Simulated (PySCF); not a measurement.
# CH₆BF₂OP: core binding energies at several levels of theory, part 2 of 4

PySCF 2.14.0. Atoms count from 0. Earlier steps stand in the parts before.

### Step 5. Core-electron binding energies: PBE0, X2C

The job: settings as JSON, then the geometry in Å.

```
{"job": {"kind": "xps", "xc": "PBE0"}, "charge": 0, "multiplicity": 1}
F     -1.160730    -1.252672     0.598500
C     -1.770480    -0.224883    -0.093920
F     -2.823620    -0.764211    -0.714289
O     -0.932765     0.279236    -0.991945
B      0.232686     0.989651    -0.522628
P      1.568170    -0.374356     0.177082
H     -2.120422     0.500794     0.665898
H      0.076991     1.717365     0.451584
H      0.881327     1.474558    -1.431336
H      2.886970     0.125551     0.304573
H      1.800144    -1.513712    -0.629746
H      1.400957    -0.985734     1.441948
```

Method: delta-SCF UKS PBE0, pcX-2 on the ionised atom, pcseg-1 elsewhere, spin-free X2C.

Standard output:

```text
ground state, core basis on atom 0 (F), 149 functions
  cycle   1  E = -683.18953575  |g| = 8.62e-01
  cycle   2  E = -683.05613115  |g| = 1.26e+00
  cycle   3  E = -683.32670524  |g| = 7.29e-02
  cycle   4  E = -683.32733948  |g| = 5.17e-02
  cycle   5  E = -683.32779456  |g| = 8.79e-03
  cycle   6  E = -683.32781160  |g| = 2.65e-03
  cycle   7  E = -683.32781392  |g| = 5.82e-04
  cycle   8  E = -683.32781332  |g| = 2.35e-04
  E(ground) = -683.32806036 Eh
hole in F 1s of atom 0
  cycle   1  E = -656.99641561  |g| = 2.60e+00
  cycle   2  E = -656.98125550  |g| = 2.10e+00
  cycle   3  E = -657.82836538  |g| = 4.65e-01
  cycle   4  E = -657.85476255  |g| = 3.55e-01
  cycle   5  E = -657.90012202  |g| = 3.19e-02
  cycle   6  E = -657.90032894  |g| = 2.21e-02
  cycle   7  E = -657.90048884  |g| = 1.89e-03
  cycle   8  E = -657.90048992  |g| = 6.56e-04
  cycle   9  E = -657.90049007  |g| = 2.28e-04
  E(ion) = -657.90071424 Eh   <S^2> = 0.7558   hole on atom = 1.000   binding energy = 691.913 eV
ground state, core basis on atom 1 (C), 149 functions
  cycle   1  E = -683.28707249  |g| = 9.36e-02
  cycle   2  E = -683.28618328  |g| = 1.06e-01
  cycle   3  E = -683.28791173  |g| = 1.59e-02
  cycle   4  E = -683.28794588  |g| = 5.83e-03
  cycle   5  E = -683.28795212  |g| = 5.18e-04
  cycle   6  E = -683.28795218  |g| = 1.35e-04
  E(ground) = -683.28804734 Eh
hole in C 1s of atom 1
  cycle   1  E = -671.87448309  |g| = 1.51e+00
  cycle   2  E = -669.85910227  |g| = 2.55e+00
  cycle   3  E = -672.29881597  |g| = 4.71e-01
  cycle   4  E = -672.35333861  |g| = 3.52e-01
  cycle   5  E = -672.39699717  |g| = 9.71e-02
  cycle   6  E = -672.40029164  |g| = 2.25e-02
  cycle   7  E = -672.40055055  |g| = 5.91e-03
  cycle   8  E = -672.40056556  |g| = 3.35e-03
  cycle   9  E = -672.40057276  |g| = 1.32e-03
  cycle  10  E = -672.40057472  |g| = 7.07e-04
  cycle  11  E = -672.40057402  |g| = 2.48e-04
  E(ion) = -672.40068339 Eh   <S^2> = 0.7657   hole on atom = 1.000   binding energy = 296.260 eV
ground state, core basis on atom 3 (O), 149 functions
  cycle   1  E = -683.30677027  |g| = 9.21e-02
  cycle   2  E = -683.30660005  |g| = 4.42e-02
  cycle   3  E = -683.30662795  |g| = 4.27e-02
  cycle   4  E = -683.30692782  |g| = 2.50e-03
  cycle   5  E = -683.30692795  |g| = 5.89e-04
  cycle   6  E = -683.30692868  |g| = 1.05e-04
  E(ground) = -683.30727283 Eh
hole in O 1s of atom 3
  cycle   1  E = -662.72626278  |g| = 2.24e+00
  cycle   2  E = -662.43368779  |g| = 2.10e+00
  cycle   3  E = -663.49662668  |g| = 3.81e-01
  cycle   4  E = -663.52509735  |g| = 2.26e-01
  cycle   5  E = -663.54109356  |g| = 3.10e-02
  cycle   6  E = -663.54138784  |g| = 6.96e-03
  cycle   7  E = -663.54140848  |g| = 1.90e-03
  cycle   8  E = -663.54140913  |g| = 1.22e-03
  cycle   9  E = -663.54140997  |g| = 2.43e-04
  E(ion) = -663.54173816 Eh   <S^2> = 0.7576   hole on atom = 1.000   binding energy = 537.848 eV
ground state, core basis on atom 4 (B), 149 functions
  cycle   1  E = -683.27339481  |g| = 7.18e-02
  cycle   2  E = -683.27267766  |g| = 8.51e-02
  cycle   3  E = -683.27393424  |g| = 1.46e-02
  cycle   4  E = -683.27396806  |g| = 4.97e-03
  cycle   5  E = -683.27397310  |g| = 5.49e-04
  cycle   6  E = -683.27397219  |g| = 1.34e-04
  E(ground) = -683.27408225 Eh
hole in B 1s of atom 4
  cycle   1  E = -675.67468801  |g| = 1.18e+00
  cycle   2  E = -675.34780016  |g| = 1.29e+00
  cycle   3  E = -676.06767942  |g| = 2.42e-01
  cycle   4  E = -676.09477030  |g| = 8.40e-02
  cycle   5  E = -676.09698879  |g| = 2.79e-02
  cycle   6  E = -676.09729736  |g| = 7.35e-03
  cycle   7  E = -676.09732249  |g| = 2.57e-03
  cycle   8  E = -676.09732591  |g| = 1.25e-03
  cycle   9  E = -676.09732765  |g| = 5.01e-04
  cycle  10  E = -676.09732806  |g| = 1.33e-04
  E(ion) = -676.09736464 Eh   <S^2> = 0.7655   hole on atom = 1.000   binding energy = 195.288 eV
ground state, core basis on atom 5 (P), 160 functions
  cycle   1  E = -683.37334197  |g| = 2.42e-01
  cycle   2  E = -683.37341759  |g| = 2.58e-02
  cycle   3  E = -683.37342195  |g| = 1.79e-02
  cycle   4  E = -683.37346346  |g| = 6.46e-03
  cycle   5  E = -683.37347084  |g| = 6.81e-04
  cycle   6  E = -683.37346951  |g| = 7.21e-05
  E(ground) = -683.37375363 Eh
hole in P 1s of atom 5
  cycle   1  E = -603.24777296  |g| = 4.76e+00
  cycle   2  E = -603.55471164  |g| = 2.02e+00
  cycle   3  E = -604.13289562  |g| = 6.95e-01
  cycle   4  E = -604.34818096  |g| = 2.69e-01
  cycle   5  E = -604.37230232  |g| = 1.27e-01
  cycle   6  E = -604.37840145  |g| = 9.90e-03
  cycle   7  E = -604.37842867  |g| = 7.11e-03
  cycle   8  E = -604.37844481  |g| = 8.91e-04
  cycle   9  E = -604.37844699  |g| = 3.02e-04
  E(ion) = -604.37874556 Eh   <S^2> = 0.7518   hole on atom = 1.000   binding energy = 2149.564 eV
hole in P 2p of atom 5
  cycle   1  E = -677.92187387  |g| = 1.36e+00
  cycle   2  E = -677.88810227  |g| = 1.08e+00
  cycle   3  E = -678.26339821  |g| = 2.33e-01
  cycle   4  E = -678.28736479  |g| = 1.18e-01
  cycle   5  E = -678.29186527  |g| = 3.89e-02
  cycle   6  E = -678.29251295  |g| = 5.55e-03
  cycle   7  E = -678.29252312  |g| = 2.07e-03
  cycle   8  E = -678.29252473  |g| = 5.50e-04
  cycle   9  E = -678.29252465  |g| = 1.77e-04
  E(ion) = -678.29280002 Eh   <S^2> = 0.7527   hole on atom = 1.002   binding energy = 138.260 eV
  2p3/2 = 138.026 eV   2p1/2 = 138.908 eV
```

It took 40 s on 1 thread of Arm Neoverse V2, shared host; peak memory 0.75 GiB.

Binding energies by hole, beside the orbital energy of the ground state; the difference holds orbital relaxation and, for a density functional, its self-interaction error:

| hole | stands for | environment | ΔSCF (eV; 2p as the shell's mean) | −ε (eV) | ⟨S²⟩ |
| --- | --- | --- | --- | --- | --- |
| F1s on F0 | F0, F2 | fluorine of a CF2 group | 691.91 | 674.7 | 0.756 |
| C1s on C1 | C1 | sp3 CH bonded to 2 F and O | 296.26 | 283.6 | 0.766 |
| O1s on O3 | O3 | oxygen bonded to C, B | 537.85 | 523.2 | 0.758 |
| B1s on B4 | B4 | boron bonded to O, P, 2 H | 195.29 | 184.7 | 0.765 |
| P1s on P5 | P5 | phosphorus bonded to B, 3 H | 2149.56 | 2108.2 | 0.752 |
| P2p on P5 | P5 | phosphorus bonded to B, 3 H | 138.32 | 130.7 | 0.753 |

Each hole run stands for the others of its class of like atoms.

With the spin-orbit splitting: P5 2p3/2 138.03, 2p1/2 138.91 eV. The table gives each 2p level as the mean over the whole 2p shell (two parts 2p3/2, one part 2p1/2), which differs a little from the single hole in the log.

### Step 6. Core holes by ΔSCF: PBE, X2C

Settings changed since step 5:

```diff
@@ -1,2 +1,2 @@
-{"job": {"kind": "xps", "xc": "PBE0"}, "charge": 0, "multiplicity": 1}
+{"job": {"kind": "xps", "xc": "PBE"}, "charge": 0, "multiplicity": 1}
 F     -1.160730    -1.252672     0.598500
```

Level: delta-SCF UKS PBE, pcX-2 on the ionised atom, pcseg-1 elsewhere, spin-free X2C.

Standard output:

```text
ground state, core basis on atom 0 (F), 149 functions
  cycle   1  E = -683.13676018  |g| = 9.11e-01
  cycle   2  E = -682.64057849  |g| = 1.87e+00
  cycle   3  E = -683.28501143  |g| = 2.18e-01
  cycle   4  E = -683.29214680  |g| = 1.04e-01
  cycle   5  E = -683.29379959  |g| = 2.30e-02
  cycle   6  E = -683.29391793  |g| = 7.93e-03
  cycle   7  E = -683.29393163  |g| = 2.29e-03
  cycle   8  E = -683.29393101  |g| = 5.02e-04
  cycle   9  E = -683.29393044  |g| = 1.40e-04
  E(ground) = -683.29424585 Eh
hole in F 1s of atom 0
  cycle   1  E = -656.97045578  |g| = 2.62e+00
  cycle   2  E = -656.26933056  |g| = 2.59e+00
  cycle   3  E = -657.60681577  |g| = 8.41e-01
  cycle   4  E = -657.72566787  |g| = 6.48e-01
  cycle   5  E = -657.87458666  |g| = 1.10e-01
  cycle   6  E = -657.87713788  |g| = 8.28e-02
  cycle   7  E = -657.87940061  |g| = 1.48e-02
  cycle   8  E = -657.87948819  |g| = 3.04e-03
  cycle   9  E = -657.87949099  |g| = 5.63e-04
  cycle  10  E = -657.87949261  |g| = 1.72e-04
  E(ion) = -657.87978495 Eh   <S^2> = 0.7547   hole on atom = 1.000   binding energy = 691.563 eV
ground state, core basis on atom 1 (C), 149 functions
  cycle   1  E = -683.25297193  |g| = 1.02e-01
  cycle   2  E = -683.25079514  |g| = 1.37e-01
  cycle   3  E = -683.25367990  |g| = 3.12e-02
  cycle   4  E = -683.25380003  |g| = 1.43e-02
  cycle   5  E = -683.25383758  |g| = 1.57e-03
  cycle   6  E = -683.25383865  |g| = 4.36e-04
  E(ground) = -683.25396417 Eh
hole in C 1s of atom 1
  cycle   1  E = -671.86318091  |g| = 1.52e+00
  cycle   2  E = -665.40363599  |g| = 3.57e+00
  cycle   3  E = -671.96235854  |g| = 9.71e-01
  cycle   4  E = -672.22861941  |g| = 6.81e-01
  cycle   5  E = -672.37928605  |g| = 1.95e-01
  cycle   6  E = -672.38732228  |g| = 1.37e-01
  cycle   7  E = -672.39413540  |g| = 2.89e-02
  cycle   8  E = -672.39446525  |g| = 9.81e-03
  cycle   9  E = -672.39449567  |g| = 4.20e-03
  cycle  10  E = -672.39450152  |g| = 8.25e-04
  cycle  11  E = -672.39450197  |g| = 1.81e-04
  E(ion) = -672.39464952 Eh   <S^2> = 0.7627   hole on atom = 1.000   binding energy = 295.497 eV
ground state, core basis on atom 3 (O), 149 functions
  cycle   1  E = -683.27216904  |g| = 1.15e-01
  cycle   2  E = -683.27135885  |g| = 7.85e-02
  cycle   3  E = -683.27123336  |g| = 8.34e-02
  cycle   4  E = -683.27240575  |g| = 7.84e-03
  cycle   5  E = -683.27241713  |g| = 1.30e-03
  cycle   6  E = -683.27241798  |g| = 2.59e-04
  E(ground) = -683.27284575 Eh
hole in O 1s of atom 3
  cycle   1  E = -662.70012541  |g| = 2.25e+00
  cycle   2  E = -661.71452169  |g| = 2.59e+00
  cycle   3  E = -663.38092278  |g| = 6.34e-01
  cycle   4  E = -663.43954339  |g| = 4.93e-01
  cycle   5  E = -663.51668415  |g| = 7.41e-02
  cycle   6  E = -663.51839828  |g| = 2.11e-02
  cycle   7  E = -663.51859792  |g| = 6.64e-03
  cycle   8  E = -663.51861103  |g| = 2.66e-03
  cycle   9  E = -663.51861304  |g| = 3.92e-04
  E(ion) = -663.51902421 Eh   <S^2> = 0.7562   hole on atom = 1.000   binding energy = 537.529 eV
ground state, core basis on atom 4 (B), 149 functions
  cycle   1  E = -683.23963734  |g| = 8.04e-02
  cycle   2  E = -683.23768061  |g| = 1.19e-01
  cycle   3  E = -683.24011526  |g| = 2.77e-02
  cycle   4  E = -683.24023028  |g| = 1.18e-02
  cycle   5  E = -683.24025860  |g| = 1.37e-03
  cycle   6  E = -683.24026166  |g| = 4.05e-04
  E(ground) = -683.24039868 Eh
hole in B 1s of atom 4
  cycle   1  E = -675.65181089  |g| = 1.19e+00
  cycle   2  E = -674.64060174  |g| = 1.79e+00
  cycle   3  E = -676.02622036  |g| = 3.30e-01
  cycle   4  E = -676.06440772  |g| = 2.08e-01
  cycle   5  E = -676.07705404  |g| = 6.26e-02
  cycle   6  E = -676.07861609  |g| = 1.56e-02
  cycle   7  E = -676.07871064  |g| = 5.01e-03
  cycle   8  E = -676.07871818  |g| = 2.04e-03
  cycle   9  E = -676.07871907  |g| = 4.22e-04
  E(ion) = -676.07876725 Eh   <S^2> = 0.7632   hole on atom = 1.000   binding energy = 194.878 eV
ground state, core basis on atom 5 (P), 160 functions
  cycle   1  E = -683.34073726  |g| = 3.10e-01
  cycle   2  E = -683.34079354  |g| = 4.35e-02
  cycle   3  E = -683.34066963  |g| = 4.12e-02
  cycle   4  E = -683.34089866  |g| = 1.83e-02
  cycle   5  E = -683.34096043  |g| = 2.67e-03
  cycle   6  E = -683.34096289  |g| = 2.84e-04
  E(ground) = -683.34131776 Eh
hole in P 1s of atom 5
  cycle   1  E = -603.25545387  |g| = 4.79e+00
  cycle   2  E = -598.88489731  |g| = 3.52e+00
  cycle   3  E = -585.14667102  |g| = 4.24e+00
  cycle   4  E = -603.96492078  |g| = 9.47e-01
  cycle   5  E = -604.11092183  |g| = 8.76e-01
  cycle   6  E = -604.37549146  |g| = 2.05e-01
  cycle   7  E = -604.39436049  |g| = 6.58e-02
  cycle   8  E = -604.39549572  |g| = 3.18e-02
  cycle   9  E = -604.39586050  |g| = 7.66e-03
  cycle  10  E = -604.39588191  |g| = 3.19e-03
  cycle  11  E = -604.39588689  |g| = 8.93e-04
  cycle  12  E = -604.39588617  |g| = 3.39e-04
  E(ion) = -604.39626135 Eh   <S^2> = 0.7514   hole on atom = 1.000   binding energy = 2148.204 eV
hole in P 2p of atom 5
  cycle   1  E = -677.90308293  |g| = 1.38e+00
  cycle   2  E = -674.38239019  |g| = 2.59e+00
  cycle   3  E = -677.94109230  |g| = 8.60e-01
  cycle   4  E = -678.23884601  |g| = 3.20e-01
  cycle   5  E = -678.25863500  |g| = 2.20e-01
  cycle   6  E = -678.27650128  |g| = 5.21e-02
  cycle   7  E = -678.27755631  |g| = 1.90e-02
  cycle   8  E = -678.27767957  |g| = 4.95e-03
  cycle   9  E = -678.27768942  |g| = 2.00e-03
  cycle  10  E = -678.27769029  |g| = 9.50e-04
  cycle  11  E = -678.27769018  |g| = 1.41e-04
  E(ion) = -678.27803116 Eh   <S^2> = 0.7516   hole on atom = 1.002   binding energy = 137.779 eV
  2p3/2 = 137.551 eV   2p1/2 = 138.442 eV
```

It took 20 s on 1 thread of Arm Neoverse V2, shared host; peak memory 0.57 GiB.

The holes in one table. −ε is the ground-state orbital energy:

| hole | stands for | environment | ΔSCF (eV; 2p as the shell's mean) | −ε (eV) | ⟨S²⟩ |
| --- | --- | --- | --- | --- | --- |
| F1s on F0 | F0, F2 | fluorine of a CF2 group | 691.56 | 660.7 | 0.755 |
| C1s on C1 | C1 | sp3 CH bonded to 2 F and O | 295.50 | 274.1 | 0.763 |
| O1s on O3 | O3 | oxygen bonded to C, B | 537.53 | 510.8 | 0.756 |
| B1s on B4 | B4 | boron bonded to O, P, 2 H | 194.88 | 177.1 | 0.763 |
| P1s on P5 | P5 | phosphorus bonded to B, 3 H | 2148.20 | 2083.1 | 0.751 |
| P2p on P5 | P5 | phosphorus bonded to B, 3 H | 137.85 | 124.5 | 0.752 |

Each hole run stands for the others of its class of like atoms.

With the spin-orbit splitting: P5 2p3/2 137.55, 2p1/2 138.44 eV. The table gives each 2p level as the mean over the whole 2p shell (two parts 2p3/2, one part 2p1/2), which differs a little from the single hole in the log.

### Step 7. Core-electron binding energies: HF, X2C

Settings changed since step 6:

```diff
@@ -1,2 +1,2 @@
-{"job": {"kind": "xps", "xc": "PBE"}, "charge": 0, "multiplicity": 1}
+{"job": {"kind": "xps", "xc": "HF"}, "charge": 0, "multiplicity": 1}
 F     -1.160730    -1.252672     0.598500
```

Method: delta-SCF UKS HF, pcX-2 on the ionised atom, pcseg-1 elsewhere, spin-free X2C.

Standard output:

```text
ground state, core basis on atom 0 (F), 149 functions
  cycle   1  E = -681.29487091  |g| = 8.77e-01
  cycle   2  E = -681.42787777  |g| = 4.98e-01
  cycle   3  E = -681.46878837  |g| = 6.71e-02
  cycle   4  E = -681.47055487  |g| = 1.83e-02
  cycle   5  E = -681.47068658  |g| = 4.40e-03
  cycle   6  E = -681.47069611  |g| = 1.29e-03
  cycle   7  E = -681.47069680  |g| = 5.01e-04
  cycle   8  E = -681.47069688  |g| = 1.23e-04
  E(ground) = -681.47069688 Eh
hole in F 1s of atom 0
  cycle   1  E = -655.14158819  |g| = 2.56e+00
  cycle   2  E = -655.80179199  |g| = 1.18e+00
  cycle   3  E = -656.03039879  |g| = 9.52e-02
  cycle   4  E = -656.03262310  |g| = 3.26e-02
  cycle   5  E = -656.03302658  |g| = 1.26e-02
  cycle   6  E = -656.03313631  |g| = 3.66e-03
  cycle   7  E = -656.03314818  |g| = 1.26e-03
  cycle   8  E = -656.03314977  |g| = 6.02e-04
  cycle   9  E = -656.03315025  |g| = 2.90e-04
  E(ion) = -656.03315025 Eh   <S^2> = 0.7619   hole on atom = 1.000   binding energy = 692.191 eV
ground state, core basis on atom 1 (C), 149 functions
  cycle   1  E = -681.42847268  |g| = 6.43e-02
  cycle   2  E = -681.42888172  |g| = 3.67e-02
  cycle   3  E = -681.42908082  |g| = 3.51e-03
  cycle   4  E = -681.42908366  |g| = 7.63e-04
  cycle   5  E = -681.42908384  |g| = 3.62e-04
  E(ground) = -681.42908384 Eh
hole in C 1s of atom 1
  cycle   1  E = -669.97528595  |g| = 1.48e+00
  cycle   2  E = -670.26370295  |g| = 8.72e-01
  cycle   3  E = -670.48260919  |g| = 1.85e-01
  cycle   4  E = -670.49462037  |g| = 4.43e-02
  cycle   5  E = -670.49585030  |g| = 2.13e-02
  cycle   6  E = -670.49662896  |g| = 1.35e-02
  cycle   7  E = -670.49716898  |g| = 6.73e-03
  cycle   8  E = -670.49731491  |g| = 2.74e-03
  cycle   9  E = -670.49733210  |g| = 1.44e-03
  cycle  10  E = -670.49733599  |g| = 8.49e-04
  cycle  11  E = -670.49733748  |g| = 4.00e-04
  E(ion) = -670.49733748 Eh   <S^2> = 0.8070   hole on atom = 1.000   binding energy = 297.468 eV
ground state, core basis on atom 3 (O), 149 functions
  cycle   1  E = -681.45050267  |g| = 3.77e-02
  cycle   2  E = -681.45061937  |g| = 8.64e-03
  cycle   3  E = -681.45062982  |g| = 4.85e-03
  cycle   4  E = -681.45063353  |g| = 5.03e-04
  cycle   5  E = -681.45063364  |g| = 1.86e-04
  E(ground) = -681.45063364 Eh
hole in O 1s of atom 3
  cycle   1  E = -660.87504164  |g| = 2.21e+00
  cycle   2  E = -661.40115442  |g| = 1.14e+00
  cycle   3  E = -661.67784347  |g| = 1.13e-01
  cycle   4  E = -661.68132380  |g| = 2.76e-02
  cycle   5  E = -661.68167680  |g| = 1.36e-02
  cycle   6  E = -661.68183437  |g| = 5.20e-03
  cycle   7  E = -661.68186210  |g| = 1.62e-03
  cycle   8  E = -661.68186503  |g| = 4.93e-04
  E(ion) = -661.68186503 Eh   <S^2> = 0.7668   hole on atom = 1.000   binding energy = 537.936 eV
ground state, core basis on atom 4 (B), 149 functions
  cycle   1  E = -681.41366759  |g| = 4.63e-02
  cycle   2  E = -681.41392116  |g| = 2.61e-02
  cycle   3  E = -681.41403904  |g| = 3.32e-03
  cycle   4  E = -681.41404206  |g| = 7.10e-04
  cycle   5  E = -681.41404224  |g| = 2.76e-04
  E(ground) = -681.41404224 Eh
hole in B 1s of atom 4
  cycle   1  E = -673.80630605  |g| = 1.16e+00
  cycle   2  E = -674.11157892  |g| = 5.01e-01
  cycle   3  E = -674.21587219  |g| = 9.59e-02
  cycle   4  E = -674.22029716  |g| = 2.22e-02
  cycle   5  E = -674.22074016  |g| = 1.36e-02
  cycle   6  E = -674.22107368  |g| = 8.71e-03
  cycle   7  E = -674.22131761  |g| = 3.76e-03
  cycle   8  E = -674.22136511  |g| = 1.41e-03
  cycle   9  E = -674.22137051  |g| = 7.29e-04
  cycle  10  E = -674.22137182  |g| = 4.25e-04
  E(ion) = -674.22137182 Eh   <S^2> = 0.7902   hole on atom = 1.000   binding energy = 195.723 eV
ground state, core basis on atom 5 (P), 160 functions
  cycle   1  E = -681.51393237  |g| = 8.42e-02
  cycle   2  E = -681.51412201  |g| = 7.43e-03
  cycle   3  E = -681.51413233  |g| = 2.13e-03
  cycle   4  E = -681.51413368  |g| = 8.82e-04
  cycle   5  E = -681.51413398  |g| = 3.00e-04
  E(ground) = -681.51413398 Eh
hole in P 1s of atom 5
  cycle   1  E = -601.28420706  |g| = 4.68e+00
  cycle   2  E = -602.27001527  |g| = 1.06e+00
  cycle   3  E = -602.38425619  |g| = 1.00e-01
  cycle   4  E = -602.38703229  |g| = 2.22e-02
  cycle   5  E = -602.38725708  |g| = 7.75e-03
  cycle   6  E = -602.38730685  |g| = 3.49e-03
  cycle   7  E = -602.38732803  |g| = 1.84e-03
  cycle   8  E = -602.38733732  |g| = 9.58e-04
  cycle   9  E = -602.38733990  |g| = 4.34e-04
  E(ion) = -602.38733990 Eh   <S^2> = 0.7549   hole on atom = 1.000   binding energy = 2153.150 eV
hole in P 2p of atom 5
  cycle   1  E = -676.06828297  |g| = 1.34e+00
  cycle   2  E = -676.38846565  |g| = 4.60e-01
  cycle   3  E = -676.42825590  |g| = 3.16e-02
  cycle   4  E = -676.42883634  |g| = 1.50e-02
  cycle   5  E = -676.42897916  |g| = 6.46e-03
  cycle   6  E = -676.42903421  |g| = 3.14e-03
  cycle   7  E = -676.42905454  |g| = 1.61e-03
  cycle   8  E = -676.42906165  |g| = 8.15e-04
  cycle   9  E = -676.42906336  |g| = 3.21e-04
  E(ion) = -676.42906336 Eh   <S^2> = 0.7594   hole on atom = 1.002   binding energy = 138.372 eV
  2p3/2 = 138.107 eV   2p1/2 = 138.959 eV
```

It took 24 s on 1 thread of Arm Neoverse V2, shared host; peak memory 0.57 GiB.

Binding energies by hole, beside the orbital energy of the ground state; the difference holds orbital relaxation and, for a density functional, its self-interaction error:

| hole | stands for | environment | ΔSCF (eV; 2p as the shell's mean) | −ε (eV) | ⟨S²⟩ |
| --- | --- | --- | --- | --- | --- |
| F1s on F0 | F0, F2 | fluorine of a CF2 group | 692.19 | 716.5 | 0.762 |
| C1s on C1 | C1 | sp3 CH bonded to 2 F and O | 297.47 | 311.7 | 0.807 |
| O1s on O3 | O3 | oxygen bonded to C, B | 537.94 | 559.9 | 0.767 |
| B1s on B4 | B4 | boron bonded to O, P, 2 H | 195.72 | 207.0 | 0.790 |
| P1s on P5 | P5 | phosphorus bonded to B, 3 H | 2153.15 | 2183.2 | 0.755 |
| P2p on P5 | P5 | phosphorus bonded to B, 3 H | 138.39 | 148.2 | 0.759 |

Each hole run stands for the others of its class of like atoms.

With the spin-orbit splitting: P5 2p3/2 138.11, 2p1/2 138.96 eV. The table gives each 2p level as the mean over the whole 2p shell (two parts 2p3/2, one part 2p1/2), which differs a little from the single hole in the log.

(Continued in part 3 of 4.)
